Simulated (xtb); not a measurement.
# C2H11BOSi2 (SMILES BCC[SiH2]O[SiH3]) at GFN0-xTB

What is the vertical singlet–triplet gap of C2H11BOSi2 at GFN0-xTB? 

The results are computed with xtb 6.7.1.

## (1) The molecule

C2H11BOSi2 has 17 atoms, charge 0, and is taken as a singlet. As SMILES, `BCC[SiH2]O[SiH3]`. The coordinates come from a GFN2-xTB relaxation. This is one conformer, not always the lowest.

Bond lengths: B1–C2 1.566 Å, C2–C3 1.535 Å, C3–Si4 1.901 Å, Si4–O5 1.625 Å, O5–Si6 1.617 Å, B1–H7 1.170 Å, B1–H8 1.170 Å, C2–H9 1.098 Å, C2–H10 1.095 Å, C3–H11 1.091 Å, C3–H12 1.092 Å, Si4–H13 1.465 Å, Si4–H14 1.462 Å, Si6–H15 1.460 Å, Si6–H16 1.465 Å, Si6–H17 1.464 Å. Some angles: B1–C2–C3 117.3°, C2–C3–Si4 113.0°, C3–Si4–O5 109.3°, Si4–O5–Si6 159.5°, B1–C2–H9 106.5°, B1–C2–H10 110.6°, C3–C2–H9 108.4°, C3–C2–H10 109.1°, C2–B1–H7 119.1°, C2–B1–H8 121.5°.

## (2) Energy and gradient at GFN0-xTB

struc.xyz

```xyz
17

B      1.66396    -1.93830     1.16553
C      1.12199    -0.61636     0.52517
C      0.74580    -0.65650    -0.96287
Si    -0.06446     0.95394    -1.56722
O     -1.32398     1.31457    -0.60671
Si    -2.27021     1.33953     0.70445
H      2.07437    -1.91299     2.26132
H      1.65181    -2.95070     0.57970
H      0.23020    -0.33424     1.10120
H      1.82029     0.20925     0.69695
H      1.64099    -0.86726    -1.54995
H      0.06806    -1.49610    -1.13138
H      0.85626     2.08831    -1.45883
H     -0.64448     0.81940    -2.90227
H     -3.44011     2.11427     0.30260
H     -2.61123    -0.04162     1.05363
H     -1.51927     1.97481     1.78869
```

The run is started by

```bash
$ xtb struc.xyz --gfn0 --grad --uhf 0 --json > struc.out 2> xtb.err
```

Log:

```text
* xtb version 6.7.1
[...]
[WARNING] Please study the warnings concerning your input carefully
-1- prog_main_parseArguments: The use of '--gfn0' is discouraged, please use '--gfn 0' next time
########################################################################
[...]
          :  # basis functions                  58          :
[...]
          :  # electrons                        36          :
[...]
 Zeroth order Hamiltonian       ...        0 min,  0.000 sec (  8.893%)
[...]
         ::                     SUMMARY                     ::
         :::::::::::::::::::::::::::::::::::::::::::::::::::::
         :: total energy             -18.632133207183 Eh    ::
         :: gradient norm              0.022111426243 Eh/a0 ::
         :: HOMO-LUMO gap              4.579652912253 eV    ::
         ::.................................................::
         :: H0 energy                -18.704286379294 Eh    ::
         :: repulsion energy           0.224827550610 Eh    ::
         :: electrostat energy        -0.134833114433 Eh    ::
         :: -> Gsolv                   0.000000000000 Eh    ::
         ::    -> Gsasa                0.000000000000 Eh    ::
         ::    -> Gshift               0.000000000000 Eh    ::
         :: dispersion energy         -0.005303547127 Eh    ::
         :: short-range corr.         -0.012537716937 Eh    ::
         :: add. restraining           0.000000000000 Eh    ::
         :: total charge               0.000000000000 e     ::
         :::::::::::::::::::::::::::::::::::::::::::::::::::::
[...]
        18        2.0000           -0.4210006             -11.4560 (HOMO)
        19                         -0.2527015              -6.8764 (LUMO)
[...]
     #   Z          covCN         q      C6AA      α(0)
     1   5 B        2.779    -0.140    41.013    10.442
     2   6 C        3.736    -0.074    24.610     7.164
     3   6 C        3.698    -0.431    33.811     8.413
     4  14 Si       3.549     0.647   133.960    21.517
     5   8 O        1.540    -0.696    27.492     7.086
     6  14 Si       3.580     0.625   134.187    21.494
     7   1 H        0.939     0.062     2.172     2.304
     8   1 H        0.939     0.071     2.074     2.251
     9   1 H        0.923     0.081     1.969     2.195
    10   1 H        0.924     0.070     2.085     2.258
    11   1 H        0.924     0.123     1.588     1.970
    12   1 H        0.924     0.140     1.460     1.889
    13   1 H        0.918    -0.093     5.312     3.605
    14   1 H        0.919    -0.091     5.273     3.591
[...]
     #   Z sym  total        # sym  WBO       # sym  WBO       # sym  WBO
 ---------------------------------------------------------------------------
     1   5 B    2.787 --     2 C    0.948     8 H    0.889     7 H    0.889
     2   6 C    3.892 --     3 C    1.010    10 H    0.962     1 B    0.948
                             9 H    0.945
     3   6 C    3.901 --     2 C    1.010    11 H    0.954    12 H    0.952
                             4 Si   0.936
     4  14 Si   3.990 --     5 O    1.100     3 C    0.936    13 H    0.889
                            14 H    0.888
     5   8 O    2.343 --     6 Si   1.163     4 Si   1.100
     6  14 Si   3.930 --     5 O    1.163    17 H    0.894    16 H    0.894
                            15 H    0.891
     7   1 H    0.886 --     1 B    0.889
     8   1 H    0.885 --     1 B    0.889
     9   1 H    0.986 --     2 C    0.945
[...]
          | TOTAL ENERGY              -18.632133207183 Eh   |
          | GRADIENT NORM               0.022111426243 Eh/α |
          | HOMO-LUMO GAP               4.579652912253 eV   |
           -------------------------------------------------
[...]
```

Standard error:

```text
normal termination of xtb
```

Wall time 0.03 s (1 thread of Intel Xeon 6975P-C (Granite Rapids), shared host).

## (3) The triplet

input.inp

```
$chrg 0
$spin 2
$end
```

coord

```
$coord angs
     1.6639600    -1.9383000     1.1655300  B
     1.1219900    -0.6163600     0.5251700  C
     0.7458000    -0.6565000    -0.9628700  C
    -0.0644600     0.9539400    -1.5672200  Si
    -1.3239800     1.3145700    -0.6067100  O
    -2.2702100     1.3395300     0.7044500  Si
     2.0743700    -1.9129900     2.2613200  H
     1.6518100    -2.9507000     0.5797000  H
     0.2302000    -0.3342400     1.1012000  H
     1.8202900     0.2092500     0.6969500  H
     1.6409900    -0.8672600    -1.5499500  H
     0.0680600    -1.4961000    -1.1313800  H
     0.8562600     2.0883100    -1.4588300  H
    -0.6444800     0.8194000    -2.9022700  H
    -3.4401100     2.1142700     0.3026000  H
    -2.6112300    -0.0416200     1.0536300  H
    -1.5192700     1.9748100     1.7886900  H
$end
```

The run is started by

```bash
$ xtb coord --gfn 0 -I input.inp --grad | tee coord.out
```

Log, cut to the lines that bear on the results:

```text
* xtb version 6.7.1
[...]
          :  # basis functions                  58          :
[...]
          :  # electrons                        36          :
[...]
 Zeroth order Hamiltonian       ...        0 min,  0.000 sec (  8.849%)
[...]
         ::                     SUMMARY                     ::
         :::::::::::::::::::::::::::::::::::::::::::::::::::::
         :: total energy             -18.463834430996 Eh    ::
         :: gradient norm              0.086098142332 Eh/a0 ::
         :: HOMO-LUMO gap              0.530474421094 eV    ::
         ::.................................................::
         :: H0 energy                -18.535987603108 Eh    ::
         :: repulsion energy           0.224827550610 Eh    ::
         :: electrostat energy        -0.134833114433 Eh    ::
         :: -> Gsolv                   0.000000000000 Eh    ::
         ::    -> Gsasa                0.000000000000 Eh    ::
         ::    -> Gshift               0.000000000000 Eh    ::
         :: dispersion energy         -0.005303547127 Eh    ::
         :: short-range corr.         -0.012537716937 Eh    ::
         :: add. restraining           0.000000000000 Eh    ::
         :: total charge               0.000000000000 e     ::
         :::::::::::::::::::::::::::::::::::::::::::::::::::::
[...]
        19        1.0000           -0.2527015              -6.8764 (HOMO)
        20        0.0000           -0.2332069              -6.3459 (LUMO)
[...]
          | TOTAL ENERGY              -18.463834430996 Eh   |
          | GRADIENT NORM               0.086098142332 Eh/α |
          | HOMO-LUMO GAP               0.530474421094 eV   |
           -------------------------------------------------
[...]
```

Standard error:

```text
normal termination of xtb
```

Run time: 0.03 s. Hardware: 1 thread of Intel Xeon 6975P-C (Granite Rapids), shared host.

## (4) Outcome

At GFN0-xTB:

| quantity | value |
| --- | --- |
| singlet: total energy | -18.63213 Eh |
| singlet: dipole moment | 0.89 D |
| singlet: HOMO energy | -11.46 eV |
| singlet: LUMO energy | -6.88 eV |
| singlet: HOMO–LUMO gap | 4.58 eV |
| singlet: dispersion energy | -13.92 kJ/mol |
| singlet: largest force on an atom | 0.652 eV/Å |
| singlet: mean polarisability (D4 model) | 107.2 bohr³ |
| triplet: total energy | -18.46383 Eh |
| triplet: dipole moment | 12.10 D |
| triplet: HOMO energy (partly filled) | -6.88 eV |
| triplet: LUMO energy | -6.35 eV |
| triplet: dispersion energy | -13.92 kJ/mol |
| triplet: largest force on an atom | 2.921 eV/Å |
| triplet: mean polarisability (D4 model) | 107.2 bohr³ |
| vertical energy of the triplet above the singlet | 4.580 eV |

**Reading.** The method runs without spin polarisation, so open shells lack the exchange term that lowers high spin: such gaps come out too high and can have the wrong sign. The largest force (singlet) is 0.65 eV/Å: the shape isn't a stationary point for this species at this level. At this shape the triplet lies 4.58 eV (442 kJ/mol) above the singlet.
